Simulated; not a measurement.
# Hg2S: a trial structure relaxed, part 2 of 2

Aim: relax Hg2S from this start, anti-CaC2 type (I4/mmm, No. 139), and see where it ends.

DFT PBE, scalar-relativistic, plane waves, PAW. The steps go on from the part before.

## (4) Full relaxation

The input, input.yaml:

```yaml
crystal:
  lattice:
    - [-2.5744968669, 2.5744968669, 3.6948544927]
    - [2.5744968669, -2.5744968669, 3.6948544927]
    - [2.5744968669, 2.5744968669, -3.6948544927]
  atoms:
    - { symbol: Hg, position: [0.6754062364, 0.6754062364, 0.0] }
    - { symbol: Hg, position: [0.3245937636, 0.3245937636, 0.0] }
    - { symbol: S, position: [0.0, 0.0, 0.0] }
basis:
  ecutwfc: 420
kpoints:
  mp_grid: { grid: [10, 10, 10] }
hamiltonian:
  xc: pbe
scf:
  occupations: { method: gaussian, width: 0.01 }
output:
  forces: true
  stress: true
  eigenvalues: true
relax:
  adjacent_minimum: "off"
  f_tol: 0.01
  max_steps: 80
  cell: { stress_tol: 0.05 }
```

Started as:

```console
> dft run input.yaml --threads 1 --pin off --max-ram 2560MiB --backend cpu --events-out ev --progress --plain --runs-dir out
```

The program printed:

```text
Warning: RAYON_NUM_THREADS=1 ignored (pool sized by the plan → 1); use --threads N
[... 9 set-up lines as earlier in the session ...]
Crystal: 3 atoms, lattice volume = 97.958 Å³
Basis set: ecut = 420 eV, 1925 PW (Γ), exchange–correlation on 72×72×72 points (8 copies of the dense FFT grid, shifted against one another)
Bands: 28, of which v1, the nominal top of the filled ones, is band 23 counted from 1 (22 counted from 0)
[... 1 set-up line as earlier in the session ...]
Space group: I4/mmm (ITA 139), of the structure as read, at distance tolerance 4.6e-5 Å
k-points: 102 of 1000
[... 8 set-up lines as earlier in the session ...]
SCF iter   1: F=—  HF=-28528.395505 eV  |F-HF|=—  |Δ(HF+E_count)|=         —  Δρ=3.69e-3  dr2=2.11e-2  ethr=1.77e-3  ⟨swp⟩=6.6  Hψ=12767  notcnv=0
preconditioner: auto → none  [insulator: Δε(μ)=0.061 eV  Ē_g=10.053 eV  σ=0.010 eV  W_gap=1.00  n_scr=14 (ndim 8)  ℏωp=20.5 eV  f_vac=0.160  D(μ)=0.00/eV (n_scr^D=0)  ε∞_Penn≈5.2]
SCF iter   2: F=—  HF=-28528.393226 eV  |F-HF|=—  |Δ(HF+E_count)|=   2.28e-3  Δρ=2.17e-3  dr2=6.77e-3  ethr=4.59e-5  ⟨swp⟩=3.0  Hψ=5944  notcnv=0  defer=101
SCF iter   3: F=—  HF=-28528.391692 eV  |F-HF|=—  |Δ(HF+E_count)|=   1.53e-3  Δρ=8.44e-4  dr2=7.38e-4  ethr=1.47e-5  ⟨swp⟩=3.0  Hψ=4939  notcnv=0  defer=101
SCF iter   4: F=—  HF=-28528.391581 eV  |F-HF|=—  |Δ(HF+E_count)|=   1.11e-4  Δρ=3.32e-4  dr2=8.44e-5  ethr=1.60e-6  ⟨swp⟩=2.0  Hψ=3135  notcnv=0  defer=101
SCF iter   5: F=—  HF=-28528.391561 eV  |F-HF|=—  |Δ(HF+E_count)|=   1.98e-5  Δρ=6.90e-5  dr2=2.85e-6  ethr=1.83e-7  ⟨swp⟩=2.0  Hψ=4078  notcnv=0  defer=101
SCF iter   6: F=-28528.391562 eV  HF=-28528.391562 eV  |F-HF|=7.70e-8  |Δ(HF+E_count)|=   5.51e-7  Δρ=1.43e-5  dr2=6.63e-8  ethr=2.17e-10  ⟨swp⟩=8.2  Hψ=14764  notcnv=0
SCF 1 converged in 6 iterations: F = -28528.391562 eV  dr2 = 6.63e-8
relax step   1: F+E_penalty+E_count = -28528.39156174 eV  Δ(F+E_penalty+E_count) = +0.000e0 eV  max|allowed force component| = 2.438e-2 eV/Å  Δτ_max = 0.0000 Å  P = +0.105 GPa  Ω = 97.958 Å³  (6 SCF iters, dr2 threshold 1.00e-7 eV, accepted)
Crystal: 3 atoms, lattice volume = 98.831 Å³
[... 2 set-up lines as earlier in the session ...]
iter 1 solved again at ethr=4.86e-7 eV; its pass at ethr=3.10e-3 eV (dr2=2.23e-4 eV) is discarded
SCF iter   1: F=—  HF=-28528.392081 eV  |F-HF|=—  |Δ(HF+E_count)|=         —  Δρ=2.05e-4  dr2=2.76e-5  ethr=4.86e-7  ⟨swp⟩=3.5  Hψ=15527  notcnv=0
preconditioner: auto → none  [insulator: Δε(μ)=0.094 eV  Ē_g=10.083 eV  σ=0.010 eV  W_gap=1.00  n_scr=14 (ndim 8)  ℏωp=20.5 eV  f_vac=0.160  D(μ)=0.00/eV (n_scr^D=0)  ε∞_Penn≈5.1]
SCF iter   2: F=—  HF=-28528.392065 eV  |F-HF|=—  |Δ(HF+E_count)|=   1.69e-5  Δρ=8.90e-5  dr2=3.83e-6  ethr=6.00e-8  ⟨swp⟩=2.0  Hψ=4389  notcnv=0
SCF iter   3: F=—  HF=-28528.392066 eV  |F-HF|=—  |Δ(HF+E_count)|=   1.01e-6  Δρ=4.09e-5  dr2=7.43e-7  ethr=8.32e-9  ⟨swp⟩=2.7  Hψ=5429  notcnv=0
SCF iter   4: F=—  HF=-28528.392066 eV  |F-HF|=—  |Δ(HF+E_count)|=   5.83e-7  Δρ=1.29e-5  dr2=3.07e-7  ethr=1.62e-9  ⟨swp⟩=2.0  Hψ=4334  notcnv=0
SCF iter   5: F=-28528.392066 eV  HF=-28528.392066 eV  |F-HF|=2.05e-9  |Δ(HF+E_count)|=   5.61e-8  Δρ=2.94e-6  dr2=6.12e-9  ethr=1.20e-10  ⟨swp⟩=3.0  Hψ=10660  notcnv=0
SCF 2 converged in 5 iterations: F = -28528.392066 eV  dr2 = 6.12e-9
relax step   2: F+E_penalty+E_count = -28528.39206605 eV  Δ(F+E_penalty+E_count) = -5.043e-4 eV  max|allowed force component| = 1.008e-2 eV/Å  Δτ_max = 0.0017 Å  P = +0.003 GPa  Ω = 98.831 Å³  energy of the carried Pulay correction = -1.655e-4 eV  (5 SCF iters, dr2 threshold 5.50e-8 eV, accepted)
Crystal: 3 atoms, lattice volume = 100.899 Å³
Basis set: ecut = 420 eV, 1989 PW (Γ), exchange–correlation on 72×72×72 points (8 copies of the dense FFT grid, shifted against one another)
iter 1 solved again at ethr=7.98e-7 eV; its pass at ethr=3.10e-3 eV (dr2=3.67e-4 eV) is discarded
SCF iter   1: F=—  HF=-28528.392816 eV  |F-HF|=—  |Δ(HF+E_count)|=         —  Δρ=5.33e-4  dr2=3.00e-4  ethr=7.98e-7  ⟨swp⟩=3.0  Hψ=16615  notcnv=0
preconditioner: auto → none  [metal: Δε(μ)=0.004 eV  Ē_g=10.067 eV  σ=0.010 eV  W_gap=0.22  n_scr=14 (ndim 8)  ℏωp=20.2 eV  f_vac=0.169  D(μ)=0.87/eV (n_scr^D=0)]
SCF iter   2: F=—  HF=-28528.392775 eV  |F-HF|=—  |Δ(HF+E_count)|=   4.03e-5  Δρ=2.13e-4  dr2=6.33e-5  ethr=6.51e-7  ⟨swp⟩=2.0  Hψ=4387  notcnv=0
SCF iter   3: F=—  HF=-28528.392748 eV  |F-HF|=—  |Δ(HF+E_count)|=   2.68e-5  Δρ=1.28e-4  dr2=1.50e-5  ethr=1.38e-7  ⟨swp⟩=2.0  Hψ=4332  notcnv=0
SCF iter   4: F=—  HF=-28528.392750 eV  |F-HF|=—  |Δ(HF+E_count)|=   1.90e-6  Δρ=5.93e-5  dr2=2.35e-6  ethr=3.26e-8  ⟨swp⟩=2.0  Hψ=4382  notcnv=0
SCF iter   5: F=—  HF=-28528.392751 eV  |F-HF|=—  |Δ(HF+E_count)|=   8.44e-7  Δρ=1.52e-5  dr2=1.32e-7  ethr=5.12e-9  ⟨swp⟩=2.0  Hψ=4192  notcnv=0
SCF iter   6: F=-28528.392751 eV  HF=-28528.392751 eV  |F-HF|=1.56e-10  |Δ(HF+E_count)|=   1.39e-7  Δρ=2.50e-6  dr2=5.34e-9  ethr=2.27e-10  ⟨swp⟩=5.3  Hψ=11038  notcnv=0
SCF 3 converged in 6 iterations: F = -28528.392751 eV  dr2 = 5.34e-9
relax step   3: F+E_penalty+E_count = -28528.39275124 eV  Δ(F+E_penalty+E_count) = -6.852e-4 eV  max|allowed force component| = 2.015e-2 eV/Å  Δτ_max = 0.0015 Å  P = -0.063 GPa  Ω = 100.899 Å³  energy of the carried Pulay correction = -5.522e-4 eV  (6 SCF iters, dr2 threshold 1.04e-7 eV, accepted)
Crystal: 3 atoms, lattice volume = 102.472 Å³
Basis set: ecut = 420 eV, 1997 PW (Γ), exchange–correlation on 72×72×72 points (8 copies of the dense FFT grid, shifted against one another)
iter 1 solved again at ethr=9.83e-7 eV; its pass at ethr=3.10e-3 eV (dr2=4.52e-4 eV) is discarded
SCF iter   1: F=—  HF=-28528.393265 eV  |F-HF|=—  |Δ(HF+E_count)|=         —  Δρ=5.61e-4  dr2=3.92e-4  ethr=9.83e-7  ⟨swp⟩=3.0  Hψ=16324  notcnv=0
preconditioner: auto → Resta (q_TF=auto, 2.387 Å⁻¹)  ε∞=5.0  [insulator: Δε(μ)=0.084 eV  Ē_g=10.065 eV  σ=0.010 eV  W_gap=1.00  n_scr=18 (ndim 8)  ℏωp=20.1 eV  f_vac=0.177  D(μ)=0.00/eV (n_scr^D=0)  ε∞_Penn≈5.0]
SCF iter   2: F=—  HF=-28528.393182 eV  |F-HF|=—  |Δ(HF+E_count)|=   8.27e-5  Δρ=2.42e-4  dr2=5.55e-5  ethr=8.53e-7  ⟨swp⟩=2.0  Hψ=4280  notcnv=0
SCF iter   3: F=—  HF=-28528.393150 eV  |F-HF|=—  |Δ(HF+E_count)|=   3.21e-5  Δρ=6.88e-5  dr2=4.89e-6  ethr=1.21e-7  ⟨swp⟩=2.4  Hψ=4348  notcnv=0
SCF iter   4: F=—  HF=-28528.393152 eV  |F-HF|=—  |Δ(HF+E_count)|=   1.95e-6  Δρ=1.49e-5  dr2=4.01e-7  ethr=1.06e-8  ⟨swp⟩=2.0  Hψ=4386  notcnv=0
SCF iter   5: F=-28528.393153 eV  HF=-28528.393153 eV  |F-HF|=4.21e-8  |Δ(HF+E_count)|=   3.61e-7  Δρ=6.65e-6  dr2=4.91e-8  ethr=3.84e-10  ⟨swp⟩=5.9  Hψ=11626  notcnv=0
SCF 4 converged in 5 iterations: F = -28528.393153 eV  dr2 = 4.91e-8
relax step   4: F+E_penalty+E_count = -28528.39315266 eV  Δ(F+E_penalty+E_count) = -4.014e-4 eV  max|allowed force component| = 3.218e-2 eV/Å  Δτ_max = 0.0014 Å  P = +0.012 GPa  Ω = 102.472 Å³  energy of the carried Pulay correction = -8.410e-4 eV  (5 SCF iters, dr2 threshold 1.77e-7 eV, accepted)
Crystal: 3 atoms, lattice volume = 104.020 Å³
Basis set: ecut = 420 eV, 2045 PW (Γ), exchange–correlation on 72×72×72 points (8 copies of the dense FFT grid, shifted against one another)
iter 1 solved again at ethr=3.39e-7 eV; its pass at ethr=3.10e-3 eV (dr2=1.56e-4 eV) is discarded
SCF iter   1: F=—  HF=-28528.392816 eV  |F-HF|=—  |Δ(HF+E_count)|=         —  Δρ=3.84e-4  dr2=1.26e-4  ethr=3.39e-7  ⟨swp⟩=3.0  Hψ=16869  notcnv=0
preconditioner: auto → Resta (q_TF=auto, 2.381 Å⁻¹)  ε∞=4.9  [insulator: Δε(μ)=0.137 eV  Ē_g=10.053 eV  σ=0.010 eV  W_gap=1.00  n_scr=18 (ndim 8)  ℏωp=19.9 eV  f_vac=0.185  D(μ)=0.00/eV (n_scr^D=0)  ε∞_Penn≈4.9]
SCF iter   2: F=—  HF=-28528.392801 eV  |F-HF|=—  |Δ(HF+E_count)|=   1.59e-5  Δρ=1.82e-4  dr2=2.67e-5  ethr=2.74e-7  ⟨swp⟩=2.6  Hψ=4125  notcnv=0
SCF iter   3: F=—  HF=-28528.392774 eV  |F-HF|=—  |Δ(HF+E_count)|=   2.66e-5  Δρ=4.92e-5  dr2=3.69e-6  ethr=5.80e-8  ⟨swp⟩=2.1  Hψ=4183  notcnv=0
SCF iter   4: F=—  HF=-28528.392776 eV  |F-HF|=—  |Δ(HF+E_count)|=   2.10e-6  Δρ=1.26e-5  dr2=3.09e-7  ethr=8.02e-9  ⟨swp⟩=2.0  Hψ=4386  notcnv=0
SCF iter   5: F=-28528.392776 eV  HF=-28528.392776 eV  |F-HF|=5.04e-8  |Δ(HF+E_count)|=   3.49e-7  Δρ=4.33e-6  dr2=2.58e-8  ethr=1.41e-10  ⟨swp⟩=6.0  Hψ=11631  notcnv=0
SCF 5 converged in 5 iterations: F = -28528.392776 eV  dr2 = 2.58e-8
relax step   5: F+E_penalty+E_count = -28528.39277643 eV  Δ(F+E_penalty+E_count) = +3.762e-4 eV  max|allowed force component| = 4.194e-2 eV/Å  Δτ_max = 0.0020 Å  P = -0.020 GPa  Ω = 104.020 Å³  energy of the carried Pulay correction = -1.121e-3 eV  (5 SCF iters, dr2 threshold 6.47e-8 eV, rejected (line search))
Crystal: 3 atoms, lattice volume = 102.952 Å³
Basis set: ecut = 420 eV, 2029 PW (Γ), exchange–correlation on 72×72×72 points (8 copies of the dense FFT grid, shifted against one another)
iter 1 solved again at ethr=1.51e-7 eV; its pass at ethr=3.10e-3 eV (dr2=6.96e-5 eV) is discarded
SCF iter   1: F=—  HF=-28528.393178 eV  |F-HF|=—  |Δ(HF+E_count)|=         —  Δρ=2.54e-4  dr2=5.46e-5  ethr=1.51e-7  ⟨swp⟩=3.0  Hψ=16059  notcnv=0
preconditioner: auto → Resta (q_TF=auto, 2.385 Å⁻¹)  ε∞=5.0  [insulator: Δε(μ)=0.093 eV  Ē_g=10.057 eV  σ=0.010 eV  W_gap=1.00  n_scr=18 (ndim 8)  ℏωp=20.0 eV  f_vac=0.180  D(μ)=0.00/eV (n_scr^D=0)  ε∞_Penn≈5.0]
SCF iter   2: F=—  HF=-28528.393144 eV  |F-HF|=—  |Δ(HF+E_count)|=   3.35e-5  Δρ=1.20e-4  dr2=1.16e-5  ethr=1.19e-7  ⟨swp⟩=2.7  Hψ=4258  notcnv=0
SCF iter   3: F=—  HF=-28528.393141 eV  |F-HF|=—  |Δ(HF+E_count)|=   3.46e-6  Δρ=3.23e-5  dr2=1.52e-6  ethr=2.53e-8  ⟨swp⟩=2.0  Hψ=4179  notcnv=0
SCF iter   4: F=—  HF=-28528.393142 eV  |F-HF|=—  |Δ(HF+E_count)|=   1.01e-6  Δρ=8.12e-6  dr2=1.18e-7  ethr=3.31e-9  ⟨swp⟩=2.0  Hψ=4386  notcnv=0
SCF iter   5: F=—  HF=-28528.393142 eV  |F-HF|=—  |Δ(HF+E_count)|=   1.28e-7  Δρ=2.37e-6  dr2=8.61e-9  ethr=2.56e-10  ⟨swp⟩=2.0  Hψ=3670  notcnv=0
SCF iter   6: F=—  HF=-28528.393142 eV  |F-HF|=—  |Δ(HF+E_count)|=   2.09e-8  Δρ=7.94e-7  dr2=6.41e-10  ethr=1.87e-11  ⟨swp⟩=2.0  Hψ=4351  notcnv=0
SCF iter   7: F=—  HF=-28528.393142 eV  |F-HF|=—  |Δ(HF+E_count)|=   1.99e-9  Δρ=3.44e-7  dr2=1.51e-10  ethr=1.39e-12  ⟨swp⟩=2.1  Hψ=4782  notcnv=0
SCF iter   8: F=-28528.393142 eV  HF=-28528.393142 eV  |F-HF|=1.46e-11  |Δ(HF+E_count)|=  2.47e-10  Δρ=5.76e-8  dr2=2.90e-12  ethr=1.00e-12  ⟨swp⟩=4.9  Hψ=14326  notcnv=0
SCF 6 converged in 8 iterations: F = -28528.393142 eV  dr2 = 2.90e-12
relax step   6: F+E_penalty+E_count = -28528.39314184 eV  Δ(F+E_penalty+E_count) = +1.082e-5 eV  max|allowed force component| = 6.591e-4 eV/Å  Δτ_max = 0.0009 Å  P = +0.003 GPa  Ω = 102.952 Å³  energy of the carried Pulay correction = -9.282e-4 eV  (8 SCF iters, accepted)
Initial wavefunctions: pseudopotential atomic-orbital guess (no wavefunctions were taken with the density)
iter 1 solved again at ethr=5.27e-7 eV; its pass at ethr=3.10e-3 eV (dr2=2.42e-4 eV) is discarded
SCF iter   1: F=—  HF=-28528.390216 eV  |F-HF|=—  |Δ(HF+E_count)|=         —  Δρ=2.82e-4  dr2=3.34e-6  ethr=5.27e-7  ⟨swp⟩=3.0  Hψ=20215  notcnv=0
preconditioner: auto → Resta (q_TF=auto, 2.385 Å⁻¹)  ε∞=5.0  [insulator: Δε(μ)=0.095 eV  Ē_g=10.060 eV  σ=0.010 eV  W_gap=1.00  n_scr=18 (ndim 8)  ℏωp=20.0 eV  f_vac=0.180  D(μ)=0.00/eV (n_scr^D=0)  ε∞_Penn≈5.0]
SCF iter   2: F=—  HF=-28528.392898 eV  |F-HF|=—  |Δ(HF+E_count)|=   2.68e-3  Δρ=1.42e-4  dr2=7.98e-7  ethr=7.25e-9  ⟨swp⟩=2.0  Hψ=4770  notcnv=0
SCF iter   3: F=—  HF=-28528.393815 eV  |F-HF|=—  |Δ(HF+E_count)|=   9.17e-4  Δρ=2.29e-5  dr2=4.27e-8  ethr=1.74e-9  ⟨swp⟩=2.0  Hψ=4386  notcnv=0
SCF iter   4: F=—  HF=-28528.393838 eV  |F-HF|=—  |Δ(HF+E_count)|=   2.27e-5  Δρ=2.64e-6  dr2=4.02e-9  ethr=9.28e-11  ⟨swp⟩=2.0  Hψ=4236  notcnv=0
SCF iter   5: F=—  HF=-28528.393838 eV  |F-HF|=—  |Δ(HF+E_count)|=   1.46e-7  Δρ=6.40e-7  dr2=1.12e-9  ethr=8.74e-12  ⟨swp⟩=2.0  Hψ=4386  notcnv=0
SCF iter   6: F=—  HF=-28528.393838 eV  |F-HF|=—  |Δ(HF+E_count)|=  9.13e-10  Δρ=2.02e-7  dr2=6.31e-11  ethr=2.44e-12  ⟨swp⟩=2.0  Hψ=4386  notcnv=0
SCF iter   7: F=-28528.393838 eV  HF=-28528.393838 eV  |F-HF|=1.46e-11  |Δ(HF+E_count)|=  1.02e-10  Δρ=6.11e-8  dr2=4.24e-12  ethr=1.00e-12  ⟨swp⟩=6.3  Hψ=12490  notcnv=0
SCF 7 converged in 7 iterations: F = -28528.393838 eV  dr2 = 4.24e-12
relax step   7: F+E_penalty+E_count = -28528.39383821 eV  Δ(F+E_penalty+E_count) = -6.964e-4 eV  max|allowed force component| = 6.136e-4 eV/Å  Δτ_max = 0.0000 Å  P = -0.003 GPa  Ω = 102.952 Å³  stress off target by 7.05e-3 GPa  SCF on the basis re-selected at this cell (its energy is not comparable with the rows above)  (7 SCF iters)
basis re-selected at this cell: Δ(F+E_penalty+E_count) = -6.964e-4 eV, ΔP = -0.006 GPa vs the last step (what re-selecting the basis moved, of the pressure what is left beyond the Pulay correction that the steps carried, after the strain that the cell walked since its last selection, with what the two solves' SCF thresholds leave and, on support functions, any second-order correction that the steps lacked; it is no measure of the basis error at this ecutwfc). This SCF's stress stands 7.05e-3 GPa from its target on what of the cell is left free (relax.cell.stress_tol is 5.00e-2 GPa) and its largest allowed force component is 6.14e-4 eV/Å (relax.f_tol is 1.00e-2 eV/Å): within both
SCF converged after 7 iterations
Free energy (F): -28528.393838 eV
Harris-Foulkes:  -28528.393838 eV  (|F-HF|=1.46e-11)
Internal energy: -28528.393838 eV  (E = F + TS)
E sigma→0 (E₀):  -28528.393838 eV
Fermi energy:    5.677303 eV
--- Per-component energies (eV) ---
  E_band       = -1117.765986
  E_kinetic    = 1312.607256
  E_local      = -7496.356487  (includes V_loc(G=0)·N_el)
  E_nonlocal   = 173.263169
  E_hartree    = 3195.540821
  E_xc         = -536.180573
  E_vxc        = -609.374972  (∫ρ·V_xc dr)
  E_paw        = -20489.589923  (= ΣΔE_a)
  E_vpaw       = -888.988593  (= ΣTr[D̂ρ^β])
  E_aug_tail   = 0.001873  (compensation charges beyond the density's cutoff)
  E_ewald      = -4687.679973
  E_smearing   = -0.000000  (= −TS)
  E_closure    = -0.000000  (closes the sum)
  Σ components = -28528.393838   (vs F -28528.393838, Δ=0.00e0)
--- Forces (eV/Å), atoms counted from 1 ---
  atom   1  Hg     0.00000000     0.00000000    -0.00061357
  atom   2  Hg    -0.00000000     0.00000000     0.00061357
  atom   3  S     -0.00000000    -0.00000000    -0.00000000
  max |Σ_I F_I| component: 5.20e-17 eV/Å
--- Stress (GPa, compression-positive) ---
       -0.007052      -0.000000      -0.000000
       -0.000000      -0.007052      -0.000000
        0.000000      -0.000000       0.004311
  P = ⅓ Tr σ = -0.0033 GPa (-0.033 kbar)
--- Band table (eV; the first three rows and the last of 102) ---
  k-point 0: bands = ["-108.7275", "-108.7206", "-57.3709", "-57.2296", "-57.1193", "-57.1193", "-57.1076", "-57.1076", "-6.3408", "-1.4222", "-1.2781", "-1.2781", "-1.0275", "-0.6666", "-0.4036", "-0.3759", "-0.1469", "-0.1469", "-0.1059", "1.6168", "2.8978", "5.2498", "5.2498", "9.9468", "9.9468", "10.6503", "11.0817", "11.5514"]
  k-point 1: bands = ["-108.7275", "-108.7207", "-57.3709", "-57.2296", "-57.1193", "-57.1192", "-57.1076", "-57.1075", "-6.3316", "-1.4140", "-1.2815", "-1.2722", "-1.0216", "-0.6487", "-0.3926", "-0.3829", "-0.1871", "-0.1470", "-0.0834", "1.6288", "2.7948", "5.2429", "5.2486", "9.7565", "10.0486", "10.5578", "10.9232", "11.3078"]
  k-point 2: bands = ["-108.7275", "-108.7207", "-57.3708", "-57.2296", "-57.1195", "-57.1192", "-57.1076", "-57.1073", "-6.3082", "-1.3958", "-1.2900", "-1.2505", "-1.0059", "-0.6014", "-0.4013", "-0.3630", "-0.2482", "-0.1479", "-0.0716", "1.6865", "2.5553", "5.1384", "5.2229", "9.3409", "9.5571", "10.1998", "11.2514", "11.5111"]
  k-point 101: bands = ["-108.7275", "-108.7207", "-57.3708", "-57.2296", "-57.1201", "-57.1201", "-57.1067", "-57.1067", "-6.2088", "-1.3421", "-1.1748", "-1.1748", "-0.9020", "-0.6069", "-0.4723", "-0.2781", "-0.1984", "-0.1164", "-0.1164", "0.9831", "2.7098", "4.3123", "4.3123", "9.9820", "10.2739", "10.2739", "11.4995", "12.1106"]
--- Relaxed structure (6 steps of the walk, 5 accepted, 1 SCFs on fresh bases) ---
  F+E_penalty+E_count = -28528.39383821 eV   max|allowed force component| = 6.136e-4 eV/Å   (the final SCF, on the basis selected at the relaxed cell)
  cell:  # Å, volume = 102.9524 Å³
    - [-2.6443877406478427, 2.6443877406478427, 3.6806634328253276]
    - [2.6443877406478427, -2.6443877406478427, 3.6806634328253276]
    - [2.6443877406478427, 2.6443877406478427, -3.6806634328253276]
  atoms:
    - { symbol: Hg, position: [0.6759032735379584, 0.6759032735379584, 1.9357800561540176e-35] }
    - { symbol: Hg, position: [0.32409672646204163, 0.32409672646204163, 4.6700666530683835e-35] }
    - { symbol: S, position: [-1.9562379242585153e-20, -1.9562379242585262e-20, -8.065238874393007e-35] }
```

Wall time 95 s (1 thread of Arm Neoverse V2, shared host); peak memory 0.5 GiB.

The steps of the relaxation:

| step | energy from step 1 (eV/cell) | largest force component (eV/Å) | pressure (GPa) | volume (Å³) |
| --- | --- | --- | --- | --- |
| 1 | 0.0000 | 0.0244 | 0.11 | 97.96 |
| 2 | -0.0005 | 0.0101 | 0.00 | 98.83 |
| 3 | -0.0012 | 0.0202 | -0.06 | 100.90 |
| 4 | -0.0016 | 0.0322 | 0.01 | 102.47 |
| 5 | -0.0012 | 0.0419 | -0.02 | 104.02 |
| 6 | -0.0016 | 0.0007 | 0.00 | 102.95 |
| 7 | -0.0023 | 0.0006 | 0.00 | 102.95 |

Step 1 is the start. Step 7 repeats the geometry before it on a plane-wave basis chosen anew for that cell, so its energy need not be comparable with the rows above. Step 5 was tried and not accepted.

Lengths and angles in the start's conventional setting:

|  | before | after | change |
| --- | --- | --- | --- |
| a (Å) | 5.149 | 5.289 | +2.7 % |
| b (Å) | 5.149 | 5.289 | +2.7 % |
| c (Å) | 7.390 | 7.361 | -0.4 % |
| volume (Å³/atom) | 32.65 | 34.32 | +5.1 % |
| shortest distance (Å) | 2.399 | 2.386 | -0.5 % |
| space group (0.01 Å) | I4/mmm | I4/mmm | same |

Forces and stress were held to the start's 16 operations: a distortion of lower symmetry was not tested.

## (5) Variant: occupations.method tetrahedron, width left out

input.yaml, as its differences from that of step 4:

```diff
@@ -16,7 +16,7 @@
 scf:
-  occupations: { method: gaussian, width: 0.01 }
+  occupations: { method: tetrahedron }
 output:
   forces: true
+  eigenvalues: true
   stress: true
-  eigenvalues: true
 relax:
```

Started as:

```console
> dft run input.yaml --threads 1 --pin off --max-ram 2560MiB --backend cpu --events-out ev --progress --plain --runs-dir out
```

The program printed, shortened:

```text
Warning: relax: with tetrahedron occupations the Hellmann–Feynman forces and the energy need not agree along the walk (scf.occupations.method in the input reference, under Limitations); prefer a smearing scheme for the relaxation and re-run the relaxed geometry with tetrahedron [...]
Warning: output.forces, output.stress, relax.cell or npt_langevin: where a Kohn–Sham band that disperses or a degenerate level is filled in part under the method tetrahedron, the forces or the stress that this run publishes need not agree with its energy (scf.occupations.method in the [...]
Warning: RAYON_NUM_THREADS=1 ignored (pool sized by the plan → 1); use --threads N
[...]
[... 1 set-up line as earlier in the session ...]
[...]
  P = ⅓ Tr σ = -0.0030 GPa (-0.030 kbar)
--- Band table (eV; the first three rows and the last of 102) ---
[...]
--- Relaxed structure (5 steps of the walk, 5 accepted, 1 SCFs on fresh bases) ---
  F+E_penalty+E_count = -28528.39382941 eV   max|allowed force component| = 4.916e-3 eV/Å   (the final SCF, on the basis selected at the relaxed cell)
  cell:  # Å, volume = 103.0677 Å³
    - [-2.645994742499907, 2.645994742499907, 3.6803123971232443]
    - [2.645994742499907, -2.645994742499907, 3.6803123971232443]
    - [2.645994742499907, 2.645994742499907, -3.6803123971232443]
  atoms:
    - { symbol: Hg, position: [0.6759340156508499, 0.6759340156508499, 3.692161863840531e-35] }
    - { symbol: Hg, position: [0.3240659843491502, 0.3240659843491502, 4.1300979983597703e-35] }
    - { symbol: S, position: [2.7813979513997693e-36, -7.339030252897865e-35, -6.409332342210871e-35] }
```

Wall time 84 s (1 thread of Arm Neoverse V2, shared host); peak memory 0.5 GiB.

| run | ending | energy change | pressure (GPa) | gap (eV) | force (eV/Å) | cycles | time |
| --- | --- | --- | --- | --- | --- | --- | --- |
| step 4 | converged | 0 | 0.0 | 0.09 | 0.00 | - | 95 s |
| variant | converged | 0.0 meV/atom (σ→0) | 0.0 | 0.10 | 0.00 | 48 | 84 s |

Changing the smearing moves the energy by 0.0 meV/atom (σ→0 values), and the final volume goes from 102.95 to 103.07 Å³.

## (6) Results

The summary covers parts 1 to 2. Changes of volume or cell count from the first structure of part 1.

Formation energies count from the elements, computed with the same settings in runs not shown here.

| quantity | value |
| --- | --- |
| cell (conventional) | a = 5.289 Å, b = 5.289 Å, c = 7.361 Å, α = 90.00°, β = 90.00°, γ = 90.00° |
| space group | I4/mmm (No. 139) |
| volume | 34.32 Å³/atom |
| gap on the mesh | 0.09 eV |
| formation energy from the elements | +0.183 eV/atom |

In words: The space group stayed I4/mmm, and from the first guess the volume went from 24.99 to 34.32 Å³/atom. The formation energy of +0.18 eV/atom is positive, so the elements lie lower than this structure; another structure of the compound can lie lower. These runs have no spin-orbit coupling; with Hg it would split and shift bands. Where forces pass 15 eV/Å atoms stand far too close, the PAW spheres overlap strongly and those numbers are rough.
